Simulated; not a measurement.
# A bilayer of two C sheets of the honeycomb type, the upper one turned by 180 degrees about the normal: two sheets slid over each other

Aim: map the energy of a bilayer of two C sheets of the honeycomb type, the upper one turned by 180 degrees about the normal (4 atoms in the cell) over two coordinates, and find its wells, ridges and stiffness.

Program: an electronic-structure code. Level of theory: DFT PBE+D3(BJ), scalar-relativistic, plane waves, PAW. These are calculated values, not measurements.

2 further runs of the same task are left out: 2 set aside as unsound or not needed.

## 1. Starting point

Symmetry: P6/mmm, No. 191, hexagonal system. The conventional cell has a = 2.466 Å, b = 2.466 Å, c = 28.000 Å, α = 90.00°, β = 90.00°, γ = 120.00°. Around C (site symmetry -6m2) lie 3 C at 1.42 Å.

Coordinates:

```
C
1.0
     2.46570    0.00000    0.00000
    -1.23285    2.13536    0.00000
     0.00000    0.00000   28.00000
C
2
Direct
  0.33333 0.66667 0.50000
  0.66667 0.33333 0.50000
```

This sheet was relaxed beforehand with the same method; its gap on the mesh is none (metal).

## 2. The lower layer alone in the bilayer's cell

A dipole layer in the vacuum cancels the field that periodic copies would set up if the slab's two faces differ.

Contents of input.yaml:

```yaml
crystal:
  lattice:
    - [2.4657005714, 0.0, 0.0]
    - [-1.2328502857, 2.135359333, 0.0]
    - [0.0, 0.0, 17.5]
  atoms:
    - { symbol: C, position: [0.3333333333, 0.6666666667, 0.2571428571] }
    - { symbol: C, position: [0.6666666667, 0.3333333333, 0.2571428571] }
basis:
  ecutwfc: 420
kpoints:
  mp_grid: { grid: [15, 15, 1] }
hamiltonian:
  xc: pbe
  pseudopotentials: { kind: paw, paw: { folder: soft_1 } }
  dispersion: d3bj
scf:
  occupations: { method: gaussian, width: 0.1 }
output:
  forces: true
  eigenvalues: true
efield:
  axis: 3
  dipole_correction: true
  ramp_width: 0.04
```

The run is started by

```console
$ dft run input.yaml --threads 1 --pin off --max-ram 3072MiB --backend cpu --events-out ev --progress --plain --runs-dir out
```

Output (excerpt; [...] marks lines left out):

```text
Warning: RAYON_NUM_THREADS=1 ignored (pool sized by the plan → 1); use --threads N
[...]
Pseudopotentials: kind: paw
Pseudopotential: C, paw, valence charge 4, recommended cutoff 420 eV (normal), <dir>
Functional definition: PBE
[...]
Crystal: 2 atoms, lattice volume = 92.140 Å³
Basis set: ecut = 420 eV, 1745 PW (Γ), exchange–correlation on 36×36×240 points (8 copies of the dense FFT grid, shifted against one another)
Bands: 8, of which v1, the nominal top of the filled ones, is band 4 counted from 1 (3 counted from 0)
Symmetry: 12 space group operations
k-points: 27 of 225
[...]
SCF iter   1: F=—  HF=-503.221314 eV  |F-HF|=—  |Δ(HF+E_count)|=         —  Δρ=5.59e-2  dr2=2.64e0  ethr=3.10e-3  p=-0.000 e·Å  D=-3.74e-7 V/Å  ΔV_dip=0.00 eV  dr2_dipole=2.19e-10  V_vac-E_F(+/−)=8.24/8.24 eV  ⟨swp⟩=6.0  Hψ=1780  notcnv=0
[...]
SCF iter   7: F=-502.060116 eV  HF=-502.060116 eV  |F-HF|=1.00e-8  |Δ(HF+E_count)|=   3.08e-7  Δρ=8.51e-7  dr2=8.63e-10  ethr=7.45e-10  p=-0.000 e·Å  D=-3.90e-6 V/Å  ΔV_dip=0.00 eV  dr2_dipole=5.09e-11  V_vac-E_F(+/−)=4.24/4.24 eV  ⟨swp⟩=5.1  Hψ=1277  notcnv=0
[...]
SCF converged after 7 iterations
Free energy (F): -502.060116 eV
[...]
E sigma→0 (E₀):  -502.059615 eV
Entropy (-TS):   -0.001003 eV (-0.502 meV/atom)
Fermi energy:    -2.081556 eV
Dipole field:    D = 0.000010 V/Å  (p = 0.000005 e·Å, saw-weighted, corrected)
Work function:   Φ+ = 4.2430 eV   Φ− = 4.2432 eV
Levels:          The Fermi level and band energies are counted from a zero that moves with the ramp; work functions are not
[...]
--- Forces (eV/Å), atoms counted from 1 ---
  atom   1  C      0.00000000     0.00000000    -0.00002604
  atom   2  C      0.00000000    -0.00000000    -0.00002604
[...]
--- Band table (eV; the first three rows and the last of 27) ---
  k-point 0: bands = ["-21.6112", "-9.7070", "-5.1259", "-5.1259", "1.1744", "1.9998", "2.4315", "3.7033"]
[...]
```

Wall time 2.1 s (1 thread of Arm Neoverse V2, shared host); peak memory 0.29 GiB.

Read from this run: work function 4.24 eV.

## 3. Plan of the scan

Atoms count from 1 in the order of the input.

The upper layer of a bilayer is slid over the lower one; relaxed at each slide: nothing; the origin of the map has C3 above C1; the distance between the facing planes is held at 3.61 Å.

First coordinate, slide of the upper layer along the first cell vector, from C3 above C1: 6 values from 0.000 to 0.833, periodic. Second coordinate, slide of the upper layer along the second cell vector, from C3 above C1: 6 values from 0.000 to 0.833, periodic.

Nothing else is relaxed. Points are written as (first, second).

The two vectors of the plane (Å): (2.466, 0.000, 0.000); (-1.233, 2.135, 0.000).

All runs of the grid follow.

## 4. Point (0/6, 0/6) of the map's two axes

Edit input.yaml of step 2 so:

```diff
@@ -8,2 +8,4 @@
     - { symbol: C, position: [0.6666666667, 0.3333333333, 0.2571428571] }
+    - { symbol: C, position: [0.3333333333, 0.6666666667, 0.4634285714] }
+    - { symbol: C, position: [0.0, 1.0, 0.4634285714] }
 basis:
```

The run is started by

```console
$ dft run input.yaml --threads 1 --pin off --max-ram 3072MiB --backend cpu --events-out ev --progress --plain --runs-dir out
```

Output (excerpt; [...] marks lines left out):

```text
Warning: RAYON_NUM_THREADS=1 ignored (pool sized by the plan → 1); use --threads N
[...]
[... 3 set-up lines as earlier in the session ...]
[...]
Crystal: 4 atoms, lattice volume = 92.140 Å³
Basis set: ecut = 420 eV, 1745 PW (Γ), exchange–correlation on 36×36×240 points (8 copies of the dense FFT grid, shifted against one another)
Bands: 12, of which v1, the nominal top of the filled ones, is band 8 counted from 1 (7 counted from 0)
Symmetry: 6 space group operations
k-points: 27 of 225 (time reversal used)
[...]
SCF iter   1: F=—  HF=-1006.470615 eV  |F-HF|=—  |Δ(HF+E_count)|=         —  Δρ=7.90e-2  dr2=5.18e0  ethr=3.10e-3  p=0.000 e·Å  D=1.06e-6 V/Å  ΔV_dip=-0.00 eV  dr2_dipole=2.77e-7  V_vac-E_F(+/−)=8.26/8.26 eV  ⟨swp⟩=6.4  Hψ=2233  notcnv=0
[...]
SCF iter   9: F=-1004.215545 eV  HF=-1004.215545 eV  |F-HF|=1.84e-9  |Δ(HF+E_count)|=   2.24e-8  Δρ=1.84e-6  dr2=4.19e-9  ethr=6.25e-10  p=0.000 e·Å  D=3.28e-7 V/Å  ΔV_dip=-0.00 eV  dr2_dipole=1.35e-12  V_vac-E_F(+/−)=4.26/4.26 eV  ⟨swp⟩=3.9  Hψ=1635  notcnv=0
[...]
SCF converged after 9 iterations
Free energy (F): -1004.215545 eV
[...]
E sigma→0 (E₀):  -1004.215039 eV
Entropy (-TS):   -0.001013 eV (-0.253 meV/atom)
Fermi energy:    0.065197 eV
Dipole field:    D = -0.000002 V/Å  (p = -0.000001 e·Å, saw-weighted, corrected)
Work function:   Φ+ = 4.2601 eV   Φ− = 4.2600 eV
Levels:          The Fermi level and band energies are counted from a zero that moves with the ramp; work functions are not
[...]
--- Forces (eV/Å), atoms counted from 1 ---
  atom   1  C     -0.00000000     0.00000000     0.02678049
  atom   2  C      0.00000000    -0.00000000     0.01542803
  atom   3  C      0.00000000    -0.00000000    -0.02677846
  atom   4  C     -0.00000000     0.00000000    -0.01542626
[...]
--- Band table (eV; the first three rows and the last of 27) ---
  k-point 0: bands = ["-19.4977", "-19.4144", "-7.8802", "-7.2181", "-2.9710", "-2.9710", "-2.9670", "-2.9670", "3.4087", "3.8925", "4.7697", "6.3710"]
[...]
```

Run time: 3.3 s. Hardware: 1 thread of Arm Neoverse V2, shared host; peak memory 0.31 GiB.

From the log: work function 4.26 eV.

## 5. Variant: occupations.method tetrahedron, ecutwfc left out, width left out

Edit input.yaml of step 4 so:

```diff
@@ -10,4 +10,2 @@
     - { symbol: C, position: [0.0, 1.0, 0.4634285714] }
-basis:
-  ecutwfc: 420
 kpoints:
@@ -19,3 +17,3 @@
 scf:
-  occupations: { method: gaussian, width: 0.1 }
+  occupations: { method: tetrahedron }
 output:
```

The run is started by

```console
$ dft run input.yaml --threads 1 --pin off --max-ram 3072MiB --backend cpu --events-out ev --progress --plain --runs-dir out
```

Output (excerpt; [...] marks lines left out):

```text
Warning: output.forces, output.stress, relax.cell or npt_langevin: where a Kohn–Sham band that disperses or a degenerate level is filled in part under the method tetrahedron, the forces or the stress that this run publishes need not agree with its energy (scf.occupations.method in the [...]
Warning: RAYON_NUM_THREADS=1 ignored (pool sized by the plan → 1); use --threads N
[...]
[... 3 set-up lines as earlier in the session ...]
[...]
Crystal: 4 atoms, lattice volume = 92.140 Å³
Basis set: ecut = 420 eV, 1745 PW (Γ), exchange–correlation on 36×36×240 points (8 copies of the dense FFT grid, shifted against one another)
Bands: 12, of which v1, the nominal top of the filled ones, is band 8 counted from 1 (7 counted from 0)
[... 1 set-up line as earlier in the session ...]
k-points: 27 of 225 (time reversal used)
[...]
SCF converged after 76 iterations
Stability not checked: this state was not tested for a lower state beside it, because cold or Methfessel-Paxton smearing, or corrected tetrahedra, fill the levels in a way that the test cannot read (fill_not_monotonic; see scf.lower_state_search)
Free energy (F): -1004.214542 eV
[...]
E sigma→0 (E₀):  -1004.214542 eV
Fermi energy:    0.065185 eV
Dipole field:    D = -0.000003 V/Å  (p = -0.000002 e·Å, saw-weighted, corrected)
Work function:   Φ+ = 4.2601 eV   Φ− = 4.2600 eV
Levels:          The Fermi level and band energies are counted from a zero that moves with the ramp; work functions are not
[...]
--- Forces (eV/Å), atoms counted from 1 ---
  atom   1  C     -0.00000000     0.00000000     0.02684677
  atom   2  C      0.00000000    -0.00000000     0.01547234
  atom   3  C      0.00000000    -0.00000000    -0.02685593
  atom   4  C     -0.00000000     0.00000000    -0.01548114
[...]
--- Band table (eV; the first three rows and the last of 27) ---
  k-point 0: bands = ["-19.4976", "-19.4144", "-7.8802", "-7.2180", "-2.9710", "-2.9710", "-2.9669", "-2.9669", "3.4086", "3.8925", "4.7690", "6.3707"]
[...]
```

It took 13 s on 1 thread of Arm Neoverse V2, shared host; peak memory 0.31 GiB.

| run | ending | energy change | gap (eV) | force (eV/Å) | cycles | time |
| --- | --- | --- | --- | --- | --- | --- |
| step 4 | converged | 0 | 0.00 | 0.03 | 9 | 3.3 s |
| variant | converged | +0.1 meV/atom (σ→0) | 0.00 | 0.03 | 76 | 13 s |

Changing the smearing leaves the energy as it was (+0.1 meV/atom). Cost: 76 SCF cycles against 9, 13 s against 3.3 s.

## 6. Grid point (0/6, 2/6) of the map's two axes

Edit input.yaml of step 4 so:

```diff
@@ -8,4 +8,4 @@
     - { symbol: C, position: [0.6666666667, 0.3333333333, 0.2571428571] }
-    - { symbol: C, position: [0.3333333333, 0.6666666667, 0.4634285714] }
-    - { symbol: C, position: [0.0, 1.0, 0.4634285714] }
+    - { symbol: C, position: [0.3333333333, 1.0, 0.4634285714] }
+    - { symbol: C, position: [0.0, 1.3333333333, 0.4634285714] }
 basis:
```

The run is started by

```console
$ dft run input.yaml --threads 1 --pin off --max-ram 3072MiB --backend cpu --events-out ev --progress --plain --runs-dir out
```

Output (excerpt; [...] marks lines left out):

```text
Warning: RAYON_NUM_THREADS=1 ignored (pool sized by the plan → 1); use --threads N
[...]
[... 3 set-up lines as earlier in the session ...]
[...]
Crystal: 4 atoms, lattice volume = 92.140 Å³
Basis set: ecut = 420 eV, 1745 PW (Γ), exchange–correlation on 36×36×240 points (8 copies of the dense FFT grid, shifted against one another)
Bands: 12, of which v1, the nominal top of the filled ones, is band 8 counted from 1 (7 counted from 0)
Symmetry: 2 space group operations
k-points: 64 of 225 (time reversal used)
[...]
SCF iter   1: F=—  HF=-1006.469240 eV  |F-HF|=—  |Δ(HF+E_count)|=         —  Δρ=7.90e-2  dr2=5.19e0  ethr=3.10e-3  p=0.000 e·Å  D=1.06e-6 V/Å  ΔV_dip=-0.00 eV  dr2_dipole=6.35e-9  V_vac-E_F(+/−)=8.26/8.26 eV  ⟨swp⟩=6.4  Hψ=5278  notcnv=0
[...]
SCF iter  10: F=-1004.213073 eV  HF=-1004.213073 eV  |F-HF|=4.45e-9  |Δ(HF+E_count)|=   3.87e-8  Δρ=2.28e-6  dr2=6.59e-9  ethr=6.25e-10  p=0.000 e·Å  D=3.63e-6 V/Å  ΔV_dip=-0.00 eV  dr2_dipole=4.40e-10  V_vac-E_F(+/−)=4.26/4.26 eV  ⟨swp⟩=5.9  Hψ=3307  notcnv=0
[...]
SCF converged after 10 iterations
Free energy (F): -1004.213073 eV
[...]
E sigma→0 (E₀):  -1004.212958 eV
Entropy (-TS):   -0.000228 eV (-0.057 meV/atom)
Fermi energy:    0.065613 eV
Dipole field:    D = -0.000038 V/Å  (p = -0.000019 e·Å, saw-weighted, corrected)
Work function:   Φ+ = 4.2611 eV   Φ− = 4.2604 eV
Levels:          The Fermi level and band energies are counted from a zero that moves with the ramp; work functions are not
[...]
--- Forces (eV/Å), atoms counted from 1 ---
  atom   1  C      0.00121492     0.00380942     0.01662084
  atom   2  C      0.00269160     0.00295686     0.01662084
  atom   3  C     -0.00121620    -0.00380864    -0.01650537
  atom   4  C     -0.00269028    -0.00295758    -0.01650537
[...]
--- Band table (eV; the first three rows and the last of 64) ---
  k-point 0: bands = ["-19.4981", "-19.4147", "-7.8815", "-7.2179", "-2.9713", "-2.9710", "-2.9671", "-2.9669", "3.4095", "3.8935", "4.7701", "6.3722"]
[...]
```

It took 7.7 s on 1 thread of Arm Neoverse V2, shared host; peak memory 0.35 GiB.

This gives work function 4.26 eV; gap on the mesh 0.25 eV, too small against the smearing to count.

## 7. Grid point (2/6, 4/6) of the map's two axes

Edit input.yaml of step 6 so:

```diff
@@ -8,4 +8,4 @@
     - { symbol: C, position: [0.6666666667, 0.3333333333, 0.2571428571] }
-    - { symbol: C, position: [0.3333333333, 1.0, 0.4634285714] }
-    - { symbol: C, position: [0.0, 1.3333333333, 0.4634285714] }
+    - { symbol: C, position: [0.6666666667, 1.3333333333, 0.4634285714] }
+    - { symbol: C, position: [0.3333333333, 1.6666666667, 0.4634285714] }
 basis:
```

The run is started by

```console
$ dft run input.yaml --threads 1 --pin off --max-ram 3072MiB --backend cpu --events-out ev --progress --plain --runs-dir out
```

Output (excerpt; [...] marks lines left out):

```text
[...]
SCF converged after 9 iterations
Free energy (F): -1004.207255 eV
[...]
E sigma→0 (E₀):  -1004.207245 eV
Entropy (-TS):   -0.000020 eV (-0.005 meV/atom)
Fermi energy:    0.068844 eV
Dipole field:    D = -0.000046 V/Å  (p = -0.000023 e·Å, saw-weighted, corrected)
Work function:   Φ+ = 4.2607 eV   Φ− = 4.2598 eV
Levels:          The Fermi level and band energies are counted from a zero that moves with the ramp; work functions are not
[...]
--- Forces (eV/Å), atoms counted from 1 ---
  atom   1  C      0.00000000     0.00000000     0.00507149
  atom   2  C      0.00000000    -0.00000000     0.00507149
  atom   3  C     -0.00000000    -0.00000000    -0.00489761
  atom   4  C      0.00000000     0.00000000    -0.00489761
[...]
--- Band table (eV; the first three rows and the last of 27) ---
  k-point 0: bands = ["-19.4991", "-19.4153", "-7.8842", "-7.2183", "-2.9732", "-2.9732", "-2.9651", "-2.9651", "3.4116", "3.8961", "4.7732", "6.3761"]
[...]
```

Wall time 2.8 s (1 thread of Arm Neoverse V2, shared host); peak memory 0.31 GiB.

Read from this run: gap on the mesh 0.43 eV (a mesh can miss band crossings, so it may be none).

## 8. The run at (0/6, 1/6) of the map's two axes

Edit input.yaml of step 7 so:

```diff
@@ -8,4 +8,4 @@
     - { symbol: C, position: [0.6666666667, 0.3333333333, 0.2571428571] }
-    - { symbol: C, position: [0.6666666667, 1.3333333333, 0.4634285714] }
-    - { symbol: C, position: [0.3333333333, 1.6666666667, 0.4634285714] }
+    - { symbol: C, position: [0.3333333333, 0.8333333333, 0.4634285714] }
+    - { symbol: C, position: [0.0, 1.1666666667, 0.4634285714] }
 basis:
```

The run is started by

```console
$ dft run input.yaml --threads 1 --pin off --max-ram 3072MiB --backend cpu --events-out ev --progress --plain --runs-dir out
```

Output (excerpt; [...] marks lines left out):

```text
[...]
SCF converged after 8 iterations
Free energy (F): -1004.214774 eV
[...]
E sigma→0 (E₀):  -1004.214467 eV
Entropy (-TS):   -0.000614 eV (-0.153 meV/atom)
Fermi energy:    0.065235 eV
Dipole field:    D = -0.000059 V/Å  (p = -0.000030 e·Å, saw-weighted, corrected)
Work function:   Φ+ = 4.2611 eV   Φ− = 4.2601 eV
Levels:          The Fermi level and band energies are counted from a zero that moves with the ramp; work functions are not
[...]
--- Forces (eV/Å), atoms counted from 1 ---
  atom   1  C     -0.00051596     0.00228537     0.02311797
  atom   2  C      0.00045679     0.00177053     0.01627095
  atom   3  C      0.00051152    -0.00229226    -0.02300805
  atom   4  C     -0.00045134    -0.00176482    -0.01615841
[...]
--- Band table (eV; the first three rows and the last of 113) ---
  k-point 0: bands = ["-19.4976", "-19.4144", "-7.8805", "-7.2178", "-2.9720", "-2.9694", "-2.9685", "-2.9656", "3.4090", "3.8928", "4.7713", "6.3725"]
[...]
```

Run time: 11 s. Hardware: 1 thread of Arm Neoverse V2, shared host; peak memory 0.4 GiB.

This gives work function 4.26 eV; gap on the mesh 0.14 eV, too small against the smearing to count.

## 9. Changed: mp_grid.shift [0.5, 0.5, 0.0], occupations.method fermi_dirac, occupations.width 0.3, ecutwfc left out

Edit input.yaml of step 8 so:

```diff
@@ -10,6 +10,4 @@
     - { symbol: C, position: [0.0, 1.1666666667, 0.4634285714] }
-basis:
-  ecutwfc: 420
 kpoints:
-  mp_grid: { grid: [15, 15, 1] }
+  mp_grid: { grid: [15, 15, 1], shift: [0.5, 0.5, 0.0] }
 hamiltonian:
@@ -19,3 +17,3 @@
 scf:
-  occupations: { method: gaussian, width: 0.1 }
+  occupations: { method: fermi_dirac, width: 0.3 }
 output:
```

The run is started by

```console
$ dft run input.yaml --threads 1 --pin off --max-ram 3072MiB --backend cpu --events-out ev --progress --plain --runs-dir out
```

Output (excerpt; [...] marks lines left out):

```text
Warning: RAYON_NUM_THREADS=1 ignored (pool sized by the plan → 1); use --threads N
band count auto-derived: 14 (N_el = 16.0; filled up to band 8; 12 by the electrons, moments and atoms)
[...]
[... 3 set-up lines as earlier in the session ...]
[...]
Crystal: 4 atoms, lattice volume = 92.140 Å³
Basis set: ecut = 420 eV, 1745 PW (Γ), exchange–correlation on 36×36×240 points (8 copies of the dense FFT grid, shifted against one another)
Bands: 14, of which v1, the nominal top of the filled ones, is band 8 counted from 1 (7 counted from 0)
Symmetry: 1 space group operations
k-points: 113 of 225 (time reversal used)
[...]
SCF converged after 8 iterations
Free energy (F): -1004.230434 eV
[...]
E sigma→0 (E₀):  -1004.210964 eV
Entropy (-TS):   -0.038941 eV (-9.735 meV/atom)
Fermi energy:    0.048268 eV
Dipole field:    D = -0.000175 V/Å  (p = -0.000089 e·Å, saw-weighted, corrected)
Work function:   Φ+ = 4.2793 eV   Φ− = 4.2762 eV
Levels:          The Fermi level and band energies are counted from a zero that moves with the ramp; work functions are not
[...]
--- Forces (eV/Å), atoms counted from 1 ---
  atom   1  C     -0.00074884     0.00290379     0.01964259
  atom   2  C      0.00072910     0.00246092     0.01590465
  atom   3  C      0.00074794    -0.00290409    -0.01929197
  atom   4  C     -0.00072823    -0.00246031    -0.01554936
[...]
--- Band table (eV; the first three rows and the last of 113) ---
  k-point 0: bands = ["-19.4188", "-19.3359", "-7.7855", "-7.1249", "-3.2902", "-3.2823", "-3.1421", "-3.1411", "3.5153", "4.0001", "4.8801", "6.4721", "6.7389", "8.4443"]
[...]
```

Wall time 15 s (1 thread of Arm Neoverse V2, shared host); peak memory 0.41 GiB.

| run | ending | energy change | gap (eV) | force (eV/Å) | cycles | time |
| --- | --- | --- | --- | --- | --- | --- |
| step 8 | converged | 0 | 0.14 | 0.02 | 8 | 11 s |
| variant | converged | +0.9 meV/atom (σ→0) | 0.87 | 0.02 | 8 | 15 s |

Changing the k-point mesh and smearing moves the energy by +0.9 meV/atom (σ→0 values), and the gap on the mesh goes from 0.14 to 0.87 eV. More than one kind of setting changed, and this run alone doesn't tell their shares apart. A gap read on a mesh depends on which points the mesh holds, and a coarse mesh shifts the density too.

## 10. The run at (0/6, 3/6) of the map's two axes

Edit input.yaml of step 8 so:

```diff
@@ -8,4 +8,4 @@
     - { symbol: C, position: [0.6666666667, 0.3333333333, 0.2571428571] }
-    - { symbol: C, position: [0.3333333333, 0.8333333333, 0.4634285714] }
-    - { symbol: C, position: [0.0, 1.1666666667, 0.4634285714] }
+    - { symbol: C, position: [0.3333333333, 1.1666666667, 0.4634285714] }
+    - { symbol: C, position: [0.0, 1.5, 0.4634285714] }
 basis:
```

The run is started by

```console
$ dft run input.yaml --threads 1 --pin off --max-ram 3072MiB --backend cpu --events-out ev --progress --plain --runs-dir out
```

Output (excerpt; [...] marks lines left out):

```text
[...]
SCF converged after 9 iterations
Free energy (F): -1004.212178 eV
[...]
E sigma→0 (E₀):  -1004.212107 eV
Entropy (-TS):   -0.000142 eV (-0.035 meV/atom)
Fermi energy:    0.066606 eV
Dipole field:    D = -0.000090 V/Å  (p = -0.000046 e·Å, saw-weighted, corrected)
Work function:   Φ+ = 4.2612 eV   Φ− = 4.2596 eV
Levels:          The Fermi level and band energies are counted from a zero that moves with the ramp; work functions are not
[...]
--- Forces (eV/Å), atoms counted from 1 ---
  atom   1  C      0.00377137     0.00217740     0.01339837
  atom   2  C      0.00439390     0.00253682     0.01626914
  atom   3  C     -0.00376649    -0.00217459    -0.01308771
  atom   4  C     -0.00439991    -0.00254029    -0.01595643
[...]
--- Band table (eV; the first three rows and the last of 64) ---
  k-point 0: bands = ["-19.4982", "-19.4147", "-7.8819", "-7.2179", "-2.9712", "-2.9697", "-2.9683", "-2.9670", "3.4097", "3.8939", "4.7700", "6.3727"]
[...]
```

Run time: 6.8 s. Hardware: 1 thread of Arm Neoverse V2, shared host; peak memory 0.35 GiB.

From the log: gap on the mesh 0.29 eV (a mesh can miss band crossings, so it may be none).

(Part 1 of 2 ends here.)
